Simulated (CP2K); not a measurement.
**GaHClOF (SMILES [OH][Ga]([F])[Cl]): PM3**

What is the energy change on altering one bond length of GaHClOF at PM3? 

Program for the calculation: CP2K 2026.2.

5 further runs of the same task are left out: 1 that didn't finish, 4 set aside as unsound or not needed. Runs told in other sessions of the task aren't counted.

## Step 1: The molecule

GaHClOF: 5 atoms, total charge 0, spin state singlet. As SMILES, `[OH][Ga]([F])[Cl]`. The coordinates come from a PBE0-D4/def2-TZVP relaxation. This is one conformer, not always the lowest.

Bond lengths: O1–Ga2 1.761 Å, Ga2–F3 1.733 Å, Ga2–Cl4 2.115 Å, O1–H5 0.961 Å. Angles: O1–Ga2–F3 117.4°, O1–Ga2–Cl4 124.1°, F3–Ga2–Cl4 118.5°, Ga2–O1–H5 113.2°.

## Step 2: A single-point energy at PM3

The input, mol.inp:

```
&FORCE_EVAL
 METHOD Quickstep
 &DFT
  CHARGE 0
  MULTIPLICITY 1
  # Quickstep
  &QS
   METHOD PM3
   EPS_DEFAULT 1.0E-10
   &SE
    &COULOMB
     CUTOFF [angstrom] 50
     RC_RANGE [angstrom] 0
    &END COULOMB
    &EXCHANGE
     CUTOFF [angstrom] 50
     RC_RANGE [angstrom] 0
    &END EXCHANGE
   &END SE
  &END QS
  &POISSON
   PERIODIC NONE
   POISSON_SOLVER ANALYTIC
  &END POISSON
  &SCF
   SCF_GUESS ATOMIC
   EPS_SCF 1.0E-07
   MAX_SCF 100
   ADDED_MOS 8
   &DIAGONALIZATION
    ALGORITHM STANDARD
   &END DIAGONALIZATION
   &MIXING
    METHOD DIRECT_P_MIXING
    ALPHA 0.4
   &END MIXING
  &END SCF
  # extra output
  &PRINT
   &MOMENTS
    PERIODIC F
    REFERENCE COM
    MAX_MOMENT 1
   &END MOMENTS
   &MO ON
    ENERGIES T
    OCCUPATION_NUMBERS T
    NDIGITS 6
    &EACH
     QS_SCF 0
    &END EACH
    ADD_LAST NUMERIC
   &END MO
   &HIRSHFELD OFF
   &END HIRSHFELD
  &END PRINT
 &END DFT
 &SUBSYS
  &CELL
   ABC [angstrom] 11.4 13.1 13.6
   PERIODIC NONE
  &END CELL
  &COORD
   O      5.014150     4.982000     7.664400
   Ga     5.450250     6.388900     6.699800
   F      5.083750     6.338600     5.007200
   Cl     6.385850     8.118000     7.479300
   H      5.243550     5.073500     8.592800
  &END COORD
 &END SUBSYS
&END FORCE_EVAL

&GLOBAL
 PROJECT_NAME mol
 RUN_TYPE ENERGY
 PRINT_LEVEL MEDIUM
&END GLOBAL
```

Run with:

```
$ OMP_NUM_THREADS=1 cp2k.psmp -i mol.inp -o mol.out
```

The log of the run:

```text
CP2K| version string:                                       CP2K version 2026.2
[...]
 GLOBAL| Method name                                                        CP2K
[...]
 GLOBAL| Run type                                                         ENERGY
[...]
 *** WARNING in qs_environment.F:2210 :: More added MOs requested than     ***
 *** available. The full set of unoccupied MOs will be used. Use           ***
 *** 'ADDED_MOS -1' to always use all available MOs and to get rid of this ***
[...]
                             - Atoms:                                          5
[...]
                             - Spherical basis functions:                     17
[...]
 Number of electrons:                                                         24
[...]
     1 P_Mix/Diag. 0.40E+00    0.0     0.76121198       -38.5444493149 -3.85E+01
[...]
    25 DIIS/Diag.  0.94E-07    0.0     0.00000008       -41.4518444948 -2.20E-13
  *** SCF run converged in    25 steps ***
  Core-core repulsion energy [eV]:                           1074.72606005999546
  Core Hamiltonian energy [eV]:                             -1874.18128102641185
  Two-electron integral energy [eV]:                         -657.01366228706138
  Electronic energy [eV]:                                   -2202.68811216994254
  Total energy [eV]:                                        -1127.96205210994708
  Atomic reference energy [eV]:                              1122.21003369887694
  Heat of formation [kcal/mol]:                              -132.64470620786290
[...]
 SE_DIPOLE| Moment [Debye]          0.06188980       0.87670492      -1.63993766
 SE_DIPOLE| Derivative [a.u.]       0.00000000       0.00000000       0.00000000
 ENERGY| Total FORCE_EVAL ( QS ) energy [hartree]            -41.451844494787665
[...]
```

It took 0.81 s on 1 thread of Intel Xeon 6975P-C (Granite Rapids), shared host; peak memory 0.18 GiB.

## Step 3: The distorted shape at the same level

The input, mol.inp:

```
&GLOBAL
   PROJECT_NAME mol
   RUN_TYPE ENERGY
   PRINT_LEVEL MEDIUM
&END

&FORCE_EVAL
   METHOD QUICKSTEP
   &DFT
      &QS
         METHOD PM3
         EPS_DEFAULT 1.0E-10
         &SE
            &COULOMB
               CUTOFF [angstrom] 50
               RC_RANGE [angstrom] 0
            &END
            &EXCHANGE
               CUTOFF [angstrom] 50
               RC_RANGE [angstrom] 0
            &END
         &END
      &END
      &POISSON
         PERIODIC NONE
         POISSON_SOLVER ANALYTIC
      &END
      &SCF
         SCF_GUESS ATOMIC
         EPS_SCF 1.0E-07
         MAX_SCF 100
         ADDED_MOS 8
         &DIAGONALIZATION
            ALGORITHM STANDARD
         &END
         &MIXING
            METHOD DIRECT_P_MIXING
            ALPHA 0.4
         &END
      &END
      &PRINT
         &MOMENTS
            PERIODIC F
            REFERENCE COM
            MAX_MOMENT 1
         &END
         &MO ON
            ENERGIES T
            OCCUPATION_NUMBERS T
            NDIGITS 6
            &EACH
               QS_SCF 0
            &END
            ADD_LAST NUMERIC
         &END
         &HIRSHFELD OFF
         &END
      &END
   &END
   &SUBSYS
      &CELL
         ABC 11.4 13.1 13.7
         PERIODIC NONE
      &END
      &COORD
         O      5.014150     4.982000     7.644766
         Ga     5.450250     6.388900     6.680166
         F      5.083750     6.338600     4.987566
         Cl     6.385850     8.118000     7.459666
         H      5.277962     5.087226     8.712434
      &END
   &END
&END
```

Run with:

```
$ OMP_NUM_THREADS=1 cp2k.psmp -i mol.inp > mol.out 2>&1
```

The log of the run:

```text
CP2K| version string:                                       CP2K version 2026.2
[...]
 GLOBAL| Method name                                                        CP2K
[...]
 GLOBAL| Run type                                                         ENERGY
[...]
 *** WARNING in qs_environment.F:2210 :: More added MOs requested than     ***
 *** available. The full set of unoccupied MOs will be used. Use           ***
 *** 'ADDED_MOS -1' to always use all available MOs and to get rid of this ***
[...]
                             - Atoms:                                          5
[...]
                             - Spherical basis functions:                     17
[...]
 Number of electrons:                                                         24
[...]
     1 P_Mix/Diag. 0.40E+00    0.0     0.75455373       -38.6103673028 -3.86E+01
[...]
    25 DIIS/Diag.  0.61E-07    0.0     0.00000009       -41.4338478108 -1.56E-13
  *** SCF run converged in    25 steps ***
  Core-core repulsion energy [eV]:                           1066.75685685335952
  Core Hamiltonian energy [eV]:                             -1872.38776722886496
  Two-electron integral energy [eV]:                         -643.68285411487000
  Electronic energy [eV]:                                   -2194.22919428629984
  Total energy [eV]:                                        -1127.47233743294032
  Atomic reference energy [eV]:                              1122.21003369887694
  Heat of formation [kcal/mol]:                              -121.35161658001644
[...]
 SE_DIPOLE| Moment [Debye]          0.07043501       0.95770855      -1.77724291
 SE_DIPOLE| Derivative [a.u.]       0.00000000       0.00000000       0.00000000
 ENERGY| Total FORCE_EVAL ( QS ) energy [hartree]            -41.433847810767908
[...]
```

Run time: 0.81 s. Hardware: 1 thread of Intel Xeon 6975P-C (Granite Rapids), shared host; peak memory 0.18 GiB.

## Step 4: Results

At PM3:

| quantity | value |
| --- | --- |
| first shape: total energy | -41.45184 Eh |
| first shape: dipole moment | 1.86 D |
| first shape: HOMO energy | -11.62 eV |
| first shape: LUMO energy | -3.02 eV |
| first shape: HOMO–LUMO gap | 8.60 eV |
| first shape: heat of formation | -132.6 kcal/mol |
| distorted shape: total energy | -41.43385 Eh |
| distorted shape: dipole moment | 2.02 D |
| distorted shape: HOMO energy | -11.58 eV |
| distorted shape: LUMO energy | -2.99 eV |
| distorted shape: HOMO–LUMO gap | 8.59 eV |
| distorted shape: heat of formation | -121.4 kcal/mol |
| energy change with the O1–H5 bond stretched from 0.961 to 1.105 Å | 0.490 eV |

With the O1–H5 bond stretched from 0.961 to 1.105 Å the energy rises by 0.49 eV (47.3 kJ/mol). The first shape isn't relaxed at this level, so the change isn't measured from a minimum.
